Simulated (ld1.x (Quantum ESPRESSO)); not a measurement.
**Platinum: generating and testing a TM potential**

Aim: build the potential from the settings below, then test how well it stands in for the atom: other configurations, scattering, ghost states and the plane-wave cutoff that it needs.

Program: ld1.x (Quantum ESPRESSO) 7.5. Reference atom: LDA (PW92), scalar-relativistic, spherical and spin-unpolarised. All values are calculated.

**1. The design**

The settings as typed:

| Quantity | Value |
| --- | --- |
| element | platinum (Pt, Z = 78) |
| type | norm-conserving Troullier–Martins (Kleinman–Bylander form) |
| frozen core | [Kr] 4d10 4f14 |
| valence charge | 18 |
| reference configuration | 5s2 5p6 5d9 6s1 6p0 |
| partial waves | 5p (bound): rc 1.05 bohr; 5d (bound): rc 1.95 bohr; 5s (bound): rc 1.35 bohr |
| occupied shells without a wave | 6s |
| local potential | the s channel |
| core correction | Bessel-smoothed model core, default radius (core density twice the valence density) |

An earlier all-electron run gives the scale for the radii.

All-electron outer shells of the reference configuration (LDA (PW92), scalar-relativistic, ld1.x):

| shell | level (eV) | outermost node (bohr) | outermost maximum (bohr) |
| --- | --- | --- | --- |
| 4d | -306.78 | 0.20 | 0.42 |
| 5s | -102.20 | 0.49 | 0.87 |
| 4f | -70.50 | – | 0.38 |
| 5p | -56.29 | 0.53 | 0.98 |
| 5d | -6.38 | 0.57 | 1.26 |
| 6s | -5.96 | 1.14 | 2.38 |
| 6p | -0.96 | 1.36 | 3.55 |

**2. Generation**

Contents of Pt.in:

```
 &input
   title='Pt', zed=78., rel=1, dft='PW', iswitch=3,
   config='[Xe] 4f14 5d9 6s1 6p0',
   nld=3, rlderiv=2.15, eminld=-10.0, emaxld=5.0, deld=0.04
 /
 &inputp
   pseudotype=2, tm=.true., lloc=0,
   nlcc=.true., new_core_ps=.true.,
   file_pseudopw='Pt.UPF', file_wfcaegen='ae.wfc', file_wfcncgen='nc.wfc', file_beta='beta', file_chi='chi'
 /
3
5P  2  1   6.00   0.00  1.05  1.05  0.0
5D  3  2   9.00   0.00  1.95  1.95  0.0
5S  1  0   2.00   0.00  1.35  1.35  0.0
 &test
   configts(1)='5s2 5p6 5d9 6s1 6p0'
 /
```

The run is started by

```sh
ld1.x < Pt.in > Pt.out
```

Output in Pt.out (without the banner and most projector matrices):

```text
     Program LD1 v.7.5
     --------------------------- All-electron run ----------------------------

     Pt
     scalar relativistic calculation

     atomic number is 78.00
     dft =PW   lsd =0 sic =0 latt =0  beta=0.20 tr2=1.0E-14
     Exchange-correlation= PW
                           (   1   4   0   0   0   0   0)
     mesh =1277 r(mesh) =  98.81913 a.u. xmin = -7.00 dx = 0.01250
     1 Ry =  13.60569312 eV, c = 137.03599908

     n l     nl                  e(Ry)          e(Ha)          e(eV)
     1 0     1S 1( 2.00)     -5760.5030     -2880.2515    -78375.6362
     2 0     2S 1( 2.00)     -1012.0599      -506.0300    -13769.7768
     2 1     2P 1( 6.00)      -877.3564      -438.6782    -11937.0422
     3 0     3S 1( 2.00)      -237.6995      -118.8497     -3234.0659
     3 1     3P 1( 6.00)      -198.4821       -99.2411     -2700.4867
     4 0     4S 1( 2.00)       -51.0298       -25.5149      -694.2955
     4 1     4P 1( 6.00)       -38.1658       -19.0829      -519.2724
     3 2     3D 1(10.00)      -155.9059       -77.9530     -2121.2084
     5 0     5S 1( 2.00)        -7.5117        -3.7559      -102.2019
     5 1     5P 1( 6.00)        -4.1370        -2.0685       -56.2861
     4 2     4D 1(10.00)       -22.5478       -11.2739      -306.7784
     4 3     4F 1(14.00)        -5.1819        -2.5909       -70.5032
     5 2     5D 1( 9.00)        -0.4686        -0.2343        -6.3754
     6 0     6S 1( 1.00)        -0.4382        -0.2191        -5.9617
     6 1     6P 1( 0.00)        -0.0703        -0.0352        -0.9569

     final scf error:  6.3E-15 reached in  42 iterations

     Etot =  -36806.472165 Ry,  -18403.236083 Ha, -500777.565222 eV

     Ekin =   41049.495853 Ry,   20524.747927 Ha,  558506.843430 eV
     Encl =  -91491.681937 Ry,  -45745.840969 Ha,-1244807.747746 eV
     Eh   =   14323.561215 Ry,    7161.780608 Ha,  194881.978323 eV
     Exc  =    -687.847296 Ry,    -343.923648 Ha,   -9358.639229 eV

     normalization and overlap integrals

     s(1S/1S) =  1.000000  <r> =   0.0172  <r2> =    0.0004  r(max) =   0.0106
     s(2S/2S) =  1.000000  <r> =   0.0724  <r2> =    0.0062  r(max) =   0.0612
     s(2P/2P) =  1.000000  <r> =   0.0652  <r2> =    0.0052  r(max) =   0.0507
     s(3S/3S) =  1.000000  <r> =   0.1872  <r2> =    0.0401  r(max) =   0.1726
     s(3P/3P) =  1.000000  <r> =   0.1883  <r2> =    0.0411  r(max) =   0.1726
     s(4S/4S) =  1.000000  <r> =   0.4153  <r2> =    0.1947  r(max) =   0.3890
     s(4P/4P) =  1.000000  <r> =   0.4422  <r2> =    0.2223  r(max) =   0.4089
     s(3D/3D) =  1.000000  <r> =   0.1705  <r2> =    0.0340  r(max) =   0.1396
     s(5S/5S) =  1.000000  <r> =   0.9512  <r2> =    1.0161  r(max) =   0.8657
     s(5P/5P) =  1.000000  <r> =   1.1036  <r2> =    1.3803  r(max) =   0.9810
     s(4D/4D) =  1.000000  <r> =   0.4685  <r2> =    0.2538  r(max) =   0.4193
     s(4F/4F) =  1.000000  <r> =   0.5162  <r2> =    0.3248  r(max) =   0.3842
     s(5D/5D) =  1.000000  <r> =   1.7006  <r2> =    3.5226  r(max) =   1.2596
     s(6S/6S) =  1.000000  <r> =   2.9042  <r2> =    9.7060  r(max) =   2.3828
     s(6P/6P) =  1.000000  <r> =   4.7777  <r2> =   27.5023  r(max) =   3.5548

     ------------------------ End of All-electron run ------------------------

     --------------------- Generating NC pseudopotential ---------------------

      Generating local pot.: lloc=0, matching radius rcloc =   1.3500

      Computing core charge for nlcc:

       r > 0.75 : true rho core
      Core charge pseudized with two Bessel functions
      Integrated core pseudo-charge :  32.51

      Wfc   5P  rcut= 1.044  Using Troullier-Martins method

      Wfc   5D  rcut= 1.951  Using Troullier-Martins method

     ------------------- End of pseudopotential generation -------------------

     [... the all-electron block is printed once more ...]


     Computing logarithmic derivative in   2.14269
     Computing logarithmic derivative in   2.14269
     Computing the partial wave expansion
       no projector for channel:   0
     R is outside the sphere for l=    1 j= 0.00
     R is outside the sphere for l=    2 j= 0.00

     ---------------------- Testing the pseudopotential ----------------------

     Pt
     scalar relativistic calculation

     atomic number is 78.00   valence charge is 18.00
     dft =PW   lsd =0 sic =0 latt =0  beta=0.20 tr2=1.0E-14
     mesh =1277 r(mesh) =  98.81913 xmin = -7.00 dx = 0.01250

     n l     nl             e AE (Ry)        e PS (Ry)    De AE-PS (Ry)
     1 0     5S   1( 2.00)       -7.51170       -7.51171        0.00001
     2 1     5P   1( 6.00)       -4.13695       -4.13704        0.00009
     3 2     5D   1( 9.00)       -0.46858       -0.46858        0.00000
     2 0     6S   1( 1.00)       -0.43818       -0.50943        0.07126  !
     3 1     6P   1( 0.00)       -0.07033       -0.07232        0.00199

     eps = 7.8E-15  iter = 19

     Etot =  -36806.472165 Ry,  -18403.236083 Ha, -500777.565222 eV
     Etotps =  -380.469609 Ry,    -190.234805 Ha,   -5176.552747 eV

     Ekin =      75.532053 Ry,      37.766027 Ha,    1027.665936 eV
     Encl =    -497.963423 Ry,    -248.981711 Ha,   -6775.137516 eV
     Ehrt =     203.627129 Ry,     101.813564 Ha,    2770.488223 eV
     Ecxc =    -168.062268 Ry,     -84.031134 Ha,   -2286.603642 eV
     (Ecc =    -137.247671 Ry,     -68.623835 Ha,   -1867.349690 eV)
     Epseu=       6.396899 Ry,       3.198450 Ha,      87.034251 eV

     ---------------------- End of pseudopotential test ----------------------
```

Run time: 7.3 s. Hardware: 1 thread, shared host. This counts the later configuration tests of the new file too.

All-electron and pseudo partial waves u(r) = r·R(r), from the program's wave files:

```tsv
r (bohr)	5p AE	5p PS
0.098	0.2453	0.0139
0.195	0.1435	0.0564
0.292	-0.4909	0.1310
0.390	-0.5525	0.2442
0.488	-0.1833	0.3987
0.585	0.2832	0.5867
0.682	0.6753	0.7877
0.780	0.9401	0.9658
0.878	1.0784	1.0809
0.975	1.1176	1.1176
1.072	1.0899	1.0899
1.170	1.0196	1.0196
1.268	0.9267	0.9267
1.365	0.8258	0.8258
1.463	0.7237	0.7237
1.560	0.6277	0.6277
1.658	0.5387	0.5387
1.755	0.4598	0.4598
1.852	0.3902	0.3902
1.950	0.3290	0.3290
2.047	0.2769	0.2769
2.145	0.2320	0.2320
2.242	0.1941	0.1941
2.340	0.1619	0.1619
2.438	0.1347	0.1347
2.535	0.1121	0.1121
```

[end of part 1 of 2]
